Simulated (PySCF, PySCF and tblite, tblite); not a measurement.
# [Pd(C3H6)Cl3]- (C3H6Cl3Pd−): a path driven as spin, and NMR exchange

Aim: the barrier and rate of spin in [Pd(C3H6)Cl3]- (C3H6Cl3Pd−) (`C[CH]1=[CH2]->[Pd-]<-1([Cl])([Cl])[Cl]`), and what it does to NMR lines.

Programs: PySCF 2.14.0 with density-fitted response routines of our own, and tblite 0.8.0. All values are computed, except where a source is named. Atoms count from 0 throughout.

### 1 The molecule as given

13 atoms, charge -1, multiplicity 1; geometry from: force field or distance geometry start.

Bonds of the start (Å): C1–C2 1.39, C1–H4 1.08, C1–H5 1.09, C2–C3 1.50, C2–H6 1.08, C3–H7 1.10, C3–H8 1.10, C3–H9 1.08, Pd0–C1 2.13, Pd0–C2 2.15, Pd0–Cl10 2.31, Pd0–Cl11 2.24, Pd0–Cl12 2.30.

### 2 GFN2-xTB relaxation, start minimum

What the job is given:

```
{"job": {"xc": "GFN2-xTB", "basis": "xTB", "kind": "relax"}, "charge": -1, "multiplicity": 1}
Pd    -1.363800    -0.283800    -0.447600
C      0.639200    -0.203400    -1.177000
C      0.687500    -0.419900     0.195500
C      0.963200     0.673600     1.187900
H      0.843900     0.778600    -1.564800
H      0.765000    -1.048900    -1.849600
H      0.816200    -1.431100     0.559000
H      0.268400     0.602800     2.038600
H      1.978900     0.540400     1.596900
H      0.865000     1.649200     0.744100
Cl    -1.451400     2.017600    -0.596200
Cl    -3.600800    -0.287800    -0.307700
Cl    -1.415500    -2.586800    -0.396800
```

Run with:

```sh
> OMP_NUM_THREADS=1 python ens_run.py task.json out
```

One launch serves the whole session.

Log:

```text
step      E/eV     max force
  0    -763.61716    0.851
  1    -763.62904    0.485
  2    -763.63154    0.105
  3    -763.63204    0.061
  4    -763.63246    0.026
  5    -763.63253    0.025
  6    -763.63260    0.019
  7    -763.63263    0.016
  8    -763.63264    0.009
  9    -763.63265    0.009
 10    -763.63266    0.009
 11    -763.63267    0.009
 12    -763.63267    0.008
 13    -763.63268    0.008
 14    -763.63268    0.008
 15    -763.63269    0.006
 16    -763.63269    0.005
 17    -763.63270    0.005
 18    -763.63270    0.008
 19    -763.63271    0.008
 20    -763.63271    0.006
 21    -763.63271    0.006
 22    -763.63272    0.007
 23    -763.63272    0.010
 24    -763.63273    0.011
 25    -763.63274    0.008
 26    -763.63275    0.005
 27    -763.63275    0.005
 28    -763.63275    0.005
 29    -763.63276    0.004
 30    -763.63276    0.004
 31    -763.63276    0.004
 32    -763.63276    0.003
```

Relaxing gained 0.016 eV and moved the atoms by 0.01 Å on average (rms).

### 3 Relaxed scan, spin

What the job is given:

```
{"job": {"xc": "GFN2-xTB", "basis": "xTB", "coordinate": [["t", [10, 0, [1, 2], 1], 0.5], ["t", [12, 0, [1, 2], 1], 0.5]], "kind": "drive"}, "charge": -1, "multiplicity": 1}
Pd    -1.372848    -0.281452    -0.444288
C      0.643051    -0.210058    -1.167108
C      0.677444    -0.415301     0.192898
C      0.965290     0.669047     1.194741
H      0.844475     0.776843    -1.574508
H      0.768281    -1.052398    -1.844553
H      0.814139    -1.432387     0.565970
H      0.263172     0.604444     2.033137
H      1.975218     0.545589     1.593923
H      0.872006     1.652546     0.736454
Cl    -1.449534     2.018843    -0.590362
Cl    -3.597555    -0.286588    -0.296678
Cl    -1.407508    -2.588632    -0.417353
```

Log:

```text
point  coordinate     E/eV
  0     25.100     -763.59283
  1     39.900     -763.50160
  2     55.000     -763.40748
  3     70.300     -763.33913
  4     85.300     -763.28965
  5    100.400     -763.24318
  6    115.800     -763.22180
  7    131.300     -763.25762
  8    146.700     -763.35586
  9    161.800     -763.47988
 10    176.500     -763.58943
 11    190.700     -763.63197
```

The highest point is number 6, 8.6 kcal/mol above the first.

### 4 Nudged elastic band, leg 1

The job, as its differences from that of step 3:

```diff
@@ -1,2 +1,2 @@
-{"job": {"xc": "GFN2-xTB", "basis": "xTB", "coordinate": [["t", [10, 0, [1, 2], 1], 0.5], ["t", [12, 0, [1, 2], 1], 0.5]], "kind": "drive"}, "charge": -1, "multiplicity": 1}
+{"job": {"xc": "GFN2-xTB", "basis": "xTB", "kind": "neb"}, "charge": -1, "multiplicity": 1}
 Pd    -1.372848    -0.281452    -0.444288
```

Log:

```text
image   E - E0 / eV
  0       0.0000
  1       0.1487
  2       0.3030
  3       0.3973
  4       0.3618
  5       0.1393
  6       0.0000
```

The highest point is number 3, 9.2 kcal/mol above the first.

### 5 Saddle search, leg 1

What the job is given:

```
{"job": {"xc": "GFN2-xTB", "basis": "xTB", "kind": "saddle"}, "charge": -1, "multiplicity": 1}
Pd    -1.419188    -0.160936    -0.534384
C      0.615947     0.418486    -1.076048
C      0.749949    -0.405570     0.005778
C      1.098494     0.124430     1.369741
H      0.689737     1.498521    -0.951162
H      0.757719     0.056706    -2.087130
H      0.961400    -1.466306    -0.145381
H      0.583961    -0.443371     2.142738
H      2.176474     0.029684     1.524226
H      0.819182     1.174535     1.460890
Cl    -1.726573     0.608390    -2.715812
Cl    -3.655825    -0.170016    -0.493288
Cl    -1.651279    -1.264553     1.499832
```

Log:

```text
step      E/eV     max force
  0    -763.23545   0.0445
  1    -763.23085   0.0244
  2    -763.22550   0.0370
  3    -763.22296   0.0442
  4    -763.22315   0.0186
  5    -763.22314   0.0078
  6    -763.22314   0.0000
lowest wavenumbers (cm-1): -63.8 33.8 118.2 138.1 155.6 173.3
```

Point group C1; 1 imaginary mode, 64i cm⁻¹, carried by C3, C1, Cl10. Steps downhill from it reached both ends.

### 6 Shieldings, start: B3LYP/def2-TZVP+pcSseg-1

What the job is given:

```
{"job": {"kind": "nmr", "xc": "B3LYP", "basis": {"default": "pcSseg-1", "Pd": "def2-TZVP"}, "pop": false}, "charge": -1, "multiplicity": 1}
Pd    -1.372848    -0.281452    -0.444288
C      0.643051    -0.210058    -1.167108
C      0.677444    -0.415301     0.192898
C      0.965290     0.669047     1.194741
H      0.844475     0.776843    -1.574508
H      0.768281    -1.052398    -1.844553
H      0.814139    -1.432387     0.565970
H      0.263172     0.604444     2.033137
H      1.975218     0.545589     1.593923
H      0.872006     1.652546     0.736454
Cl    -1.449534     2.018843    -0.590362
Cl    -3.597555    -0.286588    -0.296678
Cl    -1.407508    -2.588632    -0.417353
```

Log:

```text
coarse grid: 57496 points
cycle   1  E = -1624.2329681247  dE = -6.852e+00  |g| = 3.446e+00  |ddm| = 6.112e+00
cycle   2  E = -1597.2998039316  dE =  2.693e+01  |g| = 7.583e+00  |ddm| = 2.992e+01
cycle   3  E = -1625.2993616023  dE = -2.800e+01  |g| = 2.078e+00  |ddm| = 2.988e+01
cycle   4  E = -1625.7958926680  dE = -4.965e-01  |g| = 1.845e+00  |ddm| = 3.245e+00
cycle   5  E = -1626.5099853850  dE = -7.141e-01  |g| = 7.725e-01  |ddm| = 2.471e+00
cycle   6  E = -1626.6523947657  dE = -1.424e-01  |g| = 2.267e-01  |ddm| = 1.098e+00
cycle   7  E = -1626.6626446719  dE = -1.025e-02  |g| = 6.796e-02  |ddm| = 2.468e-01
cycle   8  E = -1626.6635369115  dE = -8.922e-04  |g| = 3.327e-02  |ddm| = 7.992e-02
cycle   9  E = -1626.6637728079  dE = -2.359e-04  |g| = 1.092e-02  |ddm| = 3.383e-02
cycle  10  E = -1626.6637980494  dE = -2.524e-05  |g| = 5.167e-03  |ddm| = 1.276e-02
cycle  11  E = -1626.6638034049  dE = -5.356e-06  |g| = 1.135e-03  |ddm| = 5.472e-03
final grid: 115504 points
cycle  12  E = -1626.6638157515  dE =  2.977e-07  |g| = 1.689e-03  |ddm| = 3.950e-03
cycle  13  E = -1626.6638146390  dE =  1.113e-06  |g| = 2.697e-03  |ddm| = 5.001e-03
cycle  14  E = -1626.6638164869  dE = -1.848e-06  |g| = 3.170e-04  |ddm| = 3.063e-03
cycle  15  E = -1626.6638165042  dE = -1.728e-08  |g| = 1.289e-04  |ddm| = 2.830e-04
cycle  16  E = -1626.6638165073  dE = -3.061e-09  |g| = 1.670e-05  |ddm| = 1.040e-04
cycle  17  E = -1626.6638165073  dE = -7.003e-11  |g| = 5.264e-06  |ddm| = 2.244e-05
converged SCF energy = -1626.6638165073

GIAO shielding tensors (ppm)
atom      isotropic    diamagn.    paramagn.     s11        s22        s33       span
  0 Pd         nan         nan         nan        nan        nan        nan        nan
  1 C       94.818     251.845    -157.027     25.597     98.102    160.754    135.158
  2 C       74.556     250.663    -176.107     -3.564     61.755    165.478    169.041
  3 C      154.964     245.242     -90.278    140.896    150.458    173.537     32.641
  4 H       27.630      30.869      -3.239     23.986     25.993     32.912      8.926
  5 H       27.683      29.818      -2.136     23.636     25.283     34.129     10.493
  6 H       26.513      30.973      -4.459     21.989     26.573     30.977      8.988
  7 H       29.358      29.142       0.216     24.918     28.786     34.371      9.452
  8 H       30.488      28.508       1.980     25.856     27.154     38.454     12.598
  9 H       29.277      29.726      -0.449     23.004     31.874     32.954      9.950
 10 Cl     975.082    1149.707    -174.626    780.566   1021.829   1122.850    342.284
 11 Cl     858.796    1148.583    -289.787    313.717    972.623   1290.047    976.330
 12 Cl     973.902    1149.506    -175.604    782.312   1036.921   1102.472    320.160
```

It took 32 s on 1 thread of Arm Neoverse V1, shared host; peak memory 1 GiB.

Key values: HOMO -2.64 eV, LUMO 1.51 eV.

### 7 Shieldings, saddle of leg 1: B3LYP/def2-TZVP+pcSseg-1

What the job is given:

```
{"job": {"kind": "nmr", "xc": "B3LYP", "basis": {"default": "pcSseg-1", "Pd": "def2-TZVP"}, "pop": false}, "charge": -1, "multiplicity": 1}
Pd    -1.446389    -0.152722    -0.550478
C      0.583600     0.499690    -1.034440
C      0.737696    -0.386557    -0.004214
C      1.141742     0.058518     1.374727
H      0.654606     1.570568    -0.847406
H      0.722502     0.193517    -2.064703
H      0.944971    -1.435996    -0.226239
H      0.664791    -0.551452     2.138530
H      2.226644    -0.041987     1.469742
H      0.866557     1.099466     1.541647
Cl    -1.693615     0.353900    -2.814242
Cl    -3.681095    -0.253772    -0.591766
Cl    -1.722011    -0.953173     1.608843
```

Log:

```text
coarse grid: 57496 points
cycle   1  E = -1624.1130247689  dE = -6.755e+00  |g| = 3.466e+00  |ddm| = 5.992e+00
cycle   2  E = -1595.1035819475  dE =  2.901e+01  |g| = 7.824e+00  |ddm| = 3.184e+01
cycle   3  E = -1624.6726082085  dE = -2.957e+01  |g| = 2.240e+00  |ddm| = 3.174e+01
cycle   4  E = -1626.0888499213  dE = -1.416e+00  |g| = 1.424e+00  |ddm| = 3.467e+00
cycle   5  E = -1626.3282844831  dE = -2.394e-01  |g| = 1.208e+00  |ddm| = 2.196e+00
cycle   6  E = -1626.6242420224  dE = -2.960e-01  |g| = 2.686e-01  |ddm| = 1.005e+00
cycle   7  E = -1626.6351708226  dE = -1.093e-02  |g| = 1.779e-01  |ddm| = 3.498e-01
cycle   8  E = -1626.6415038960  dE = -6.333e-03  |g| = 3.791e-02  |ddm| = 1.512e-01
cycle   9  E = -1626.6417888197  dE = -2.849e-04  |g| = 1.182e-02  |ddm| = 4.091e-02
cycle  10  E = -1626.6418190522  dE = -3.023e-05  |g| = 4.639e-03  |ddm| = 1.565e-02
cycle  11  E = -1626.6418240970  dE = -5.045e-06  |g| = 1.061e-03  |ddm| = 5.504e-03
final grid: 115504 points
cycle  12  E = -1626.6418303407  dE =  5.032e-07  |g| = 2.017e-03  |ddm| = 3.137e-03
cycle  13  E = -1626.6418263563  dE =  3.984e-06  |g| = 4.993e-03  |ddm| = 5.161e-03
cycle  14  E = -1626.6418310171  dE = -4.661e-06  |g| = 8.970e-04  |ddm| = 3.807e-03
cycle  15  E = -1626.6418311822  dE = -1.651e-07  |g| = 7.994e-05  |ddm| = 7.687e-04
cycle  16  E = -1626.6418311838  dE = -1.564e-09  |g| = 1.016e-05  |ddm| = 9.405e-05
cycle  17  E = -1626.6418311838  dE = -5.139e-11  |g| = 6.394e-06  |ddm| = 2.432e-05
converged SCF energy = -1626.6418311838

GIAO shielding tensors (ppm)
atom      isotropic    diamagn.    paramagn.     s11        s22        s33       span
  0 Pd         nan         nan         nan        nan        nan        nan        nan
  1 C       87.369     250.619    -163.249     14.272     95.275    152.561    138.289
  2 C       75.934     250.680    -174.747      0.344     64.129    163.328    162.984
  3 C      155.797     244.825     -89.028    142.067    146.734    178.590     36.523
  4 H       27.833      30.450      -2.617     23.170     26.146     34.184     11.014
  5 H       27.047      30.001      -2.954     19.758     29.204     32.180     12.421
  6 H       27.294      30.573      -3.279     23.051     25.305     33.526     10.475
  7 H       28.124      29.229      -1.105     20.767     30.846     32.760     11.992
  8 H       30.532      28.418       2.114     25.705     27.727     38.163     12.458
  9 H       31.204      30.057       1.147     27.407     29.105     37.099      9.692
 10 Cl    1008.797    1148.218    -139.421    721.312   1050.705   1254.375    533.063
 11 Cl     839.100    1147.925    -308.825    458.867   1006.592   1051.840    592.974
 12 Cl     929.291    1149.288    -219.997    707.061    981.088   1099.725    392.664
```

Run time: 41 s. Hardware: 1 thread of Arm Neoverse V1, shared host; peak memory 0.96 GiB.

In short: HOMO -2.31 eV, LUMO 1.36 eV.

The fields below are evaluated on a grid from the run's orbitals.

Frontier orbitals at B3LYP/def2-TZVP+pcSseg-1, with the share of their density that lies nearest to each atom:

```
orbital  energy (eV)                                     lies on
   HOMO        -2.31       Cl11 52 %; Cl10, Cl12 about 22 % each
   LUMO         1.36  Pd0 45 %; Cl10, Cl11, Cl12 about 15 % each
```

ELF in a plane through or near 7 of the atoms.

Ten even steps from '0' (0.00) to '9' (1.00):
```
0000000000000000000000000000
0000000000000011100000000000
0000000000002344410001000000
0000000000135788740045420000
0000000000268525850488752100
0000000010168353840787875200
0000001898217867611733487300
0000001899910332252476886300
0000001489830113656235642100
0000058864286532637311100000
0000399996784773241478874200
0000189993358745513716586300
0000037830158263713817486200
0000000000135579931788763100
0000000000012369920476521000
0000000000000126500233210000
0000000000000000000000000000
0000000000000000000000000000
0000000000000000000000000000
0000000000000000000000000000
```
The map spans 11.6 Å across and 10.2 Å up, centred on the molecule. Atoms in the plane (x, y in Å): Pd0 (1.5, 0.5), C1 (0.2, -1.3), C3 (-1.8, 0.3), H7 (-1.9, 1.3), H8 (-2.6, -0.3), Cl10 (3.1, -1.1), Cl12 (0.3, 2.5).

On the surface of density 0.002 e/bohr³ the electrostatic potential runs from -5.61 V near Cl11 to -1.89 V near H8.

(Continued in part 2 of 2.)
